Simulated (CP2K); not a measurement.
**CH4BNO (SMILES [H]/N=C(/B)O) at PM3**

What is the energy change on altering one bond length of CH4BNO at PM3? 

The calculation is run with CP2K 2026.2.

1 further run of the same task is left out (set aside as unsound or not needed).

### Step 1. Starting point

The species is CH4BNO (8 atoms), meant as a singlet with charge 0. As SMILES, `[H]/N=C(/B)O`. The coordinates come from a GFN2-xTB relaxation. This is one conformer, not always the lowest.

Bond lengths: B1–C2 1.575 Å, C2–N3 1.265 Å, C2–O4 1.358 Å, B1–H5 1.165 Å, B1–H6 1.163 Å, N3–H7 1.023 Å, O4–H8 0.971 Å. Angles: B1–C2–N3 120.4°, B1–C2–O4 115.7°, N3–C2–O4 123.9°, C2–B1–H5 118.9°, C2–B1–H6 118.3°, C2–N3–H7 115.9°, C2–O4–H8 111.5°, H5–B1–H6 122.9°.

### Step 2. The energy at PM3

Input file qs.inp:

```
&GLOBAL
   PROJECT_NAME qs
   RUN_TYPE ENERGY
   PRINT_LEVEL MEDIUM
&END GLOBAL

&FORCE_EVAL
   METHOD QUICKSTEP
   &DFT
      CHARGE 0
      MULTIPLICITY 1
      # Quickstep
      &QS
         METHOD PM3
         EPS_DEFAULT 1.0E-10
         &SE
            &COULOMB
               CUTOFF [angstrom] 50
               RC_RANGE [angstrom] 0
            &END COULOMB
            &EXCHANGE
               CUTOFF [angstrom] 50
               RC_RANGE [angstrom] 0
            &END EXCHANGE
         &END SE
      &END QS
      # cluster boundary conditions
      &POISSON
         PERIODIC NONE
         POISSON_SOLVER ANALYTIC
      &END POISSON
      # SCF settings
      &SCF
         SCF_GUESS ATOMIC
         EPS_SCF 1.0E-07
         MAX_SCF 150
         ADDED_MOS 8
         &DIAGONALIZATION
            ALGORITHM STANDARD
         &END DIAGONALIZATION
         &MIXING
            METHOD DIRECT_P_MIXING
            ALPHA 0.4
         &END MIXING
      &END SCF
      &PRINT
         &MOMENTS
            PERIODIC F
            REFERENCE COM
            MAX_MOMENT 1
         &END MOMENTS
         &MO ON
            ENERGIES T
            OCCUPATION_NUMBERS T
            NDIGITS 6
            &EACH
               QS_SCF 0
            &END EACH
            ADD_LAST NUMERIC
         &END MO
         &HIRSHFELD OFF
         &END HIRSHFELD
      &END PRINT
   &END DFT
   # structure
   &SUBSYS
      # box in angstrom
      &CELL
         ABC [angstrom] 11.3 12.3 9.8
         PERIODIC NONE
      &END CELL
      &COORD
         UNIT bohr
         B     -1.2628473     2.2265887    -0.6816809
         C      0.2088903    -0.2354977     0.1142528
         N      2.2843387    -0.0788961     1.2903050
         O     -0.8991317    -2.4554723    -0.5440333
         H     -3.1756092     2.0217046    -1.7505289
         H     -0.3842569     4.1747452    -0.1729099
         H      3.1280259    -1.7583146     1.7444818
         H      0.1005901    -3.8948389     0.0001323
      &END COORD
      &TOPOLOGY
         &CENTER_COORDINATES
         &END CENTER_COORDINATES
      &END TOPOLOGY
   &END SUBSYS
&END FORCE_EVAL
```

Command:

```console
$ OMP_NUM_THREADS=1 cp2k.psmp qs.inp > qs.out
```

Standard output, shortened:

```text
CP2K| version string:                                       CP2K version 2026.2
[...]
 GLOBAL| Method name                                                        CP2K
[...]
 GLOBAL| Run type                                                         ENERGY
[...]
                             - Atoms:                                          8
[...]
                             - Spherical basis functions:                     20
[...]
 Number of electrons:                                                         22
[...]
     1 P_Mix/Diag. 0.40E+00    0.0     0.77557642       -19.9742915621 -2.00E+01
[...]
    19 DIIS/Diag.  0.28E-07    0.0     0.00000006       -25.4694695359 -4.26E-14
  *** SCF run converged in    19 steps ***
  Core-core repulsion energy [eV]:                           1282.63664193575937
  Core Hamiltonian energy [eV]:                             -1095.52594465260245
  Two-electron integral energy [eV]:                        -1760.34041889376454
  Electronic energy [eV]:                                   -1975.69615409948483
  Total energy [eV]:                                         -693.05951216372534
  Atomic reference energy [eV]:                               692.40430705626488
  Heat of formation [kcal/mol]:                               -15.10938991741039
[...]
 SE_DIPOLE| Moment [Debye]          0.31657538       1.16825317       0.19438547
 SE_DIPOLE| Derivative [a.u.]       0.00000000       0.00000000       0.00000000
 ENERGY| Total FORCE_EVAL ( QS ) energy [hartree]            -25.469469535881025
[...]
```

Run time: 1 s. Hardware: 1 thread of Intel Xeon Platinum 8488C (Sapphire Rapids), shared host; peak memory 0.19 GiB.

### Step 3. The distorted shape

Input file gas.inp:

```
&GLOBAL
  PROJECT_NAME gas
  RUN_TYPE ENERGY
  PRINT_LEVEL MEDIUM
&END
&FORCE_EVAL
  METHOD QS
  &DFT
    &QS
      METHOD PM3
      EPS_DEFAULT 1.0E-10
      &SE
        &COULOMB
          CUTOFF [angstrom] 50
          RC_RANGE [angstrom] 0
        &END
        &EXCHANGE
          CUTOFF [angstrom] 50
          RC_RANGE [angstrom] 0
        &END
      &END
    &END
    &POISSON
      PERIODIC NONE
      POISSON_SOLVER ANALYTIC
    &END
    &SCF
      SCF_GUESS ATOMIC
      EPS_SCF 1.0E-07
      MAX_SCF 150
      ADDED_MOS 8
      &DIAGONALIZATION
        ALGORITHM STANDARD
      &END
      &MIXING
        METHOD DIRECT_P_MIXING
        ALPHA 0.4
      &END
    &END
    &PRINT
      &MOMENTS
        PERIODIC F
        REFERENCE COM
        MAX_MOMENT 1
      &END
      &MO ON
        ENERGIES T
        OCCUPATION_NUMBERS T
        NDIGITS 6
        &EACH
          QS_SCF 0
        &END
        ADD_LAST NUMERIC
      &END
      &HIRSHFELD OFF
      &END
    &END
  &END
  &SUBSYS
    &CELL
      ABC 11.4 12.3 9.9
      PERIODIC NONE
    &END
    &COORD
      UNIT bohr
      B     -1.4704356     2.2109248    -0.7993107
      C      0.0013020    -0.2511616    -0.0033769
      N      2.2843387    -0.0788961     1.2903050
      O     -1.1067200    -2.4711363    -0.6616630
      H     -3.3831975     2.0060407    -1.8681587
      H     -0.5918452     4.1590812    -0.2905397
      H      3.1280259    -1.7583146     1.7444818
      H     -0.1069982    -3.9105029    -0.1174975
    &END
    &TOPOLOGY
      &CENTER_COORDINATES
      &END
    &END
  &END
&END
```

Command:

```console
$ OMP_NUM_THREADS=1 cp2k.psmp -i gas.inp -o gas.out
```

Standard output, shortened:

```text
CP2K| version string:                                       CP2K version 2026.2
[...]
 GLOBAL| Method name                                                        CP2K
[...]
 GLOBAL| Run type                                                         ENERGY
[...]
                             - Atoms:                                          8
[...]
                             - Spherical basis functions:                     20
[...]
 Number of electrons:                                                         22
[...]
     1 P_Mix/Diag. 0.40E+00    0.0     0.80717908       -20.0960137368 -2.01E+01
[...]
    21 DIIS/Diag.  0.59E-07    0.0     0.00000007       -25.4580976074 -8.17E-14
  *** SCF run converged in    21 steps ***
  Core-core repulsion energy [eV]:                           1257.27634447819332
  Core Hamiltonian energy [eV]:                             -1091.77422149081440
  Two-electron integral energy [eV]:                        -1716.50437848211732
  Electronic energy [eV]:                                   -1950.02641073187306
  Total energy [eV]:                                         -692.75006625367985
  Atomic reference energy [eV]:                               692.40430705626488
  Heat of formation [kcal/mol]:                                -7.97339714203921
[...]
 SE_DIPOLE| Moment [Debye]          0.66428140       1.38868192       0.39437652
 SE_DIPOLE| Derivative [a.u.]       0.00000000       0.00000000       0.00000000
 ENERGY| Total FORCE_EVAL ( QS ) energy [hartree]            -25.458097607438258
[...]
```

Wall time 0.99 s (1 thread of Intel Xeon Platinum 8488C (Sapphire Rapids), shared host); peak memory 0.18 GiB.

### Step 4. Outcome

At PM3:

| quantity | value |
| --- | --- |
| first shape: total energy | -25.46947 Eh |
| first shape: dipole moment | 1.23 D |
| first shape: HOMO energy | -10.30 eV |
| first shape: LUMO energy | 0.15 eV |
| first shape: HOMO–LUMO gap | 10.45 eV |
| first shape: heat of formation | -15.1 kcal/mol |
| distorted shape: total energy | -25.45810 Eh |
| distorted shape: dipole moment | 1.59 D |
| distorted shape: HOMO energy | -10.07 eV |
| distorted shape: LUMO energy | -0.19 eV |
| distorted shape: HOMO–LUMO gap | 9.88 eV |
| distorted shape: heat of formation | -8.0 kcal/mol |
| energy change with the C2–N3 bond stretched from 1.265 to 1.392 Å | 0.309 eV |

What this shows: With the C2–N3 bond stretched from 1.265 to 1.392 Å the energy rises by 0.31 eV (7.1 kcal/mol). The first shape isn't relaxed at this level, so the change isn't measured from a minimum.
